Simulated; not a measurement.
# C7H8O2S: energies up the ladder, part 4 of 4

Aim: energies up the ladder, for C7H8O2S, with the cost of each level.

Gaussian bases.

## Step 9: Single point, wB97M-V/def2-TZVPP

input.yaml reads:

```yaml
crystal:
  periodic: [false, false, false]
  atoms:
    - { symbol: C, position_ang: [-3.03864899, 1.73780409, 0.3537942] }
    - { symbol: O, position_ang: [-2.01990198, 1.21444333, -0.49318849] }
    - { symbol: C, position_ang: [-1.74056757, -0.07978589, -0.31424803] }
    - { symbol: O, position_ang: [-2.3146807, -0.78824235, 0.46627257] }
    - { symbol: C, position_ang: [-0.59099844, -0.5182073, -1.19226077] }
    - { symbol: C, position_ang: [0.72045761, -0.21683996, -0.54125128] }
    - { symbol: C, position_ang: [1.58210499, 0.80269047, -0.82833925] }
    - { symbol: C, position_ang: [2.72319237, 0.81768275, 0.00949316] }
    - { symbol: C, position_ang: [2.70821958, -0.19199525, 0.92424667] }
    - { symbol: S, position_ang: [1.31015055, -1.15597268, 0.76793488] }
    - { symbol: H, position_ang: [-3.98051324, 1.21233333, 0.19096244] }
    - { symbol: H, position_ang: [-3.136306, 2.78773386, 0.08746859] }
    - { symbol: H, position_ang: [-2.7536766, 1.63379428, 1.40154559] }
    - { symbol: H, position_ang: [-0.63884176, 0.01004621, -2.1454723] }
    - { symbol: H, position_ang: [-0.70898256, -1.58750209, -1.37232434] }
    - { symbol: H, position_ang: [1.39693161, 1.51975012, -1.6180143] }
    - { symbol: H, position_ang: [3.52190022, 1.54352442, -0.06541423] }
    - { symbol: H, position_ang: [3.44568091, -0.42236736, 1.6778249] }
basis:
  gaussian: { orbitals: def2-TZVPP }
hamiltonian:
  xc: { name: wB97M-V }
```

Run with:

```sh
> dft run input.yaml --threads 8 --pin off --max-ram 22528MiB --backend cpu --events-out ev --progress --plain --runs-dir out
```

Log, shortened:

```text
Warning: RAYON_NUM_THREADS=8 ignored (pool sized by the plan → 8); use --threads N
[...]
Functional definition: wB97M-V
[...]
  gx(w, u) = 1 - cx + cx01*u + cx10*w
  gss(w, u) = css00 + css04*u^4 + css10*w + css20*w^2 + css43*w^4*u^3
  gos(w, u) = cos00 + cos10*w + (cos20 + cos21*u)*w^2 + (cos60 + cos61*u)*w^6
[...]
      + integral(e_c_pw_mod_opposite_spin*gos(b97_w_opposite, b97_u_opposite)) + vv10(b, c)
2325 factors; their error is unknown
536 factors; integrals over basis functions are off by at most 7.9e-6 eV
[...]
mean field -22318.97459519 eV, -820.2071880289 hartree, gradient 7.3e-5 eV, S^2 0.000000; 0 other end points of the search recorded, 0 dependent functions left out
reference -22318.97465623 eV, -820.2071902721 hartree; 41, 41 occupied and 392, 392 virtual orbitals, 2325 factors
Total energy: -22318.97465623 eV, -820.2071902721 hartree
```

Wall time 7.4 s (8 threads of Intel Xeon 6975P-C (Granite Rapids), shared host); peak memory 2 GiB.

## Step 10: Single point, PBE0-D4/def2-TZVPP

input.yaml, as its differences from that of step 9:

```diff
@@ -24,2 +24,3 @@
 hamiltonian:
-  xc: { name: wB97M-V }
+  xc: pbe0
+  dispersion: d4
```

Run with:

```sh
> dft run input.yaml --threads 8 --pin off --max-ram 22528MiB --backend cpu --events-out ev --progress --plain --runs-dir out
```

Log, shortened:

```text
Warning: RAYON_NUM_THREADS=8 ignored (pool sized by the plan → 8); use --threads N
[...]
Functional definition: PBE0
[...]
2349 factors; their error is unknown
[...]
mean field -22306.72079561 eV, -819.7568692002 hartree, gradient 3.0e-5 eV, S^2 0.000000; 0 other end points of the search recorded, 0 dependent functions left out
reference -22306.72083456 eV, -819.7568706317 hartree; 41, 41 occupied and 392, 392 virtual orbitals, 2349 factors
Total energy: -22307.17532914 eV, -819.7735729995 hartree
```

Wall time 3.4 s (8 threads of Intel Xeon 6975P-C (Granite Rapids), shared host); peak memory 1.6 GiB.

## Step 11: Single point, LDA/def2-TZVPP

input.yaml, as its differences from that of step 10:

```diff
@@ -24,3 +24,2 @@
 hamiltonian:
-  xc: pbe0
-  dispersion: d4
+  xc: lda
```

Run with:

```sh
> dft run input.yaml --threads 8 --pin off --max-ram 22528MiB --backend cpu --events-out ev --progress --plain --runs-dir out
```

Log, shortened:

```text
Warning: RAYON_NUM_THREADS=8 ignored (pool sized by the plan → 8); use --threads N
[...]
Functional definition: SPW92
[...]
2318 factors; their error is unknown
[...]
mean field -22189.64629054 eV, -815.4544604949 hartree, gradient 2.7e-5 eV, S^2 0.000000; 0 other end points of the search recorded, 0 dependent functions left out
reference -22189.64633931 eV, -815.4544622872 hartree; 41, 41 occupied and 392, 392 virtual orbitals, 2318 factors
Total energy: -22189.64633931 eV, -815.4544622872 hartree
```

Wall time 1.6 s (8 threads of Intel Xeon 6975P-C (Granite Rapids), shared host); peak memory 0.95 GiB.

## Step 12: Single point, PBE0-D4/def2-SVP

input.yaml, as its differences from that of step 11:

```diff
@@ -22,4 +22,5 @@
 basis:
-  gaussian: { orbitals: def2-TZVPP }
+  gaussian: { orbitals: def2-SVP }
 hamiltonian:
-  xc: lda
+  xc: pbe0
+  dispersion: d4
```

Run with:

```sh
> dft run input.yaml --threads 8 --pin off --max-ram 22528MiB --backend cpu --events-out ev --progress --plain --runs-dir out
```

Log, shortened:

```text
Warning: RAYON_NUM_THREADS=8 ignored (pool sized by the plan → 8); use --threads N
[...]
Functional definition: PBE0
[...]
2064 factors; their error is unknown
[...]
mean field -22290.14105058 eV, -819.1475748084 hartree, gradient 6.6e-5 eV, S^2 0.000000; 0 other end points of the search recorded, 0 dependent functions left out
reference -22290.14108402 eV, -819.1475760374 hartree; 41, 41 occupied and 143, 143 virtual orbitals, 2064 factors
Total energy: -22290.59557860 eV, -819.1642784052 hartree
```

It took 1 s on 8 threads of Intel Xeon 6975P-C (Granite Rapids), shared host; peak memory 0.58 GiB.

## Step 13: Single point, PBE-D4/def2-SVP

input.yaml, as its differences from that of step 12:

```diff
@@ -24,3 +24,3 @@
 hamiltonian:
-  xc: pbe0
+  xc: pbe
   dispersion: d4
```

Run with:

```sh
> dft run input.yaml --threads 8 --pin off --max-ram 22528MiB --backend cpu --events-out ev --progress --plain --runs-dir out
```

Log, shortened:

```text
Warning: RAYON_NUM_THREADS=8 ignored (pool sized by the plan → 8); use --threads N
[...]
Functional definition: PBE
[...]
2061 factors; their error is unknown
[...]
mean field -22288.52910157 eV, -819.0883367752 hartree, gradient 8.5e-5 eV, S^2 0.000000; 0 other end points of the search recorded, 0 dependent functions left out
reference -22288.52914338 eV, -819.0883383114 hartree; 41, 41 occupied and 143, 143 virtual orbitals, 2061 factors
Total energy: -22289.06251698 eV, -819.1079394296 hartree
```

It took 0.79 s on 8 threads of Intel Xeon 6975P-C (Granite Rapids), shared host; peak memory 0.3 GiB.

## Step 14: The levels compared

| level | C1–O2 (Å) | O2–C3 (Å) | C3–O4 (Å) | rotational constants (MHz) | dipole (D) | highest frequency (cm⁻¹) | CPU time |
| --- | --- | --- | --- | --- | --- | --- | --- |
| PBE0-D4/def2-TZVP | 1.4245 | 1.3361 | 1.2003 | 2385.1, 701.87, 633.1 | 2.27 | - | 11 min |
| PBE0-D4/def2-SVP | 1.4164 | 1.3351 | 1.2016 | 2280.9, 711.21, 650.04 | 2.22 | 3278 | 5.8 min |

Constants are for the commonest isotopes at the equilibrium geometry; times are CPU times of the relaxations.

## Step 15: Total energies

| level | energy (eV) | CPU time |
| --- | --- | --- |
| PBE-D4/def2-TZVPP | -22305.7940 | 14 s |
| r2SCAN-D4/def2-TZVPP | -22316.8513 | 24 s |
| B3LYP-D4/def2-TZVPP | -22325.0114 | 25 s |
| wB97M-V/def2-TZVPP | -22318.9747 | 53 s |
| PBE0-D4/def2-TZVPP | -22307.1753 | 24 s |
| LDA/def2-TZVPP | -22189.6463 | 11 s |
| PBE0-D4/def2-SVP | -22290.5956 | 6.5 s |
| PBE-D4/def2-SVP | -22289.0625 | 5 s |

## Step 16: What came out

The summary covers parts 1 to 4.

```
                       quantity            value
      C1–O2 at PBE0-D4/def2-SVP          1.416 Å
      O2–C3 at PBE0-D4/def2-SVP          1.335 Å
      C3–O4 at PBE0-D4/def2-SVP          1.202 Å
frequencies at PBE0-D4/def2-SVP  19 to 3278 cm⁻¹
      energy at PBE-D4/def2-SVP    -22289.063 eV
```

What this shows: The C1–O2 distance spreads over 0.008 Å, from PBE0-D4/def2-SVP (shortest) to PBE0-D4/def2-TZVP. No mode is imaginary, so the geometry is a minimum. These totals serve in differences with atoms or fragments at the same level; alone they don't rank the methods.
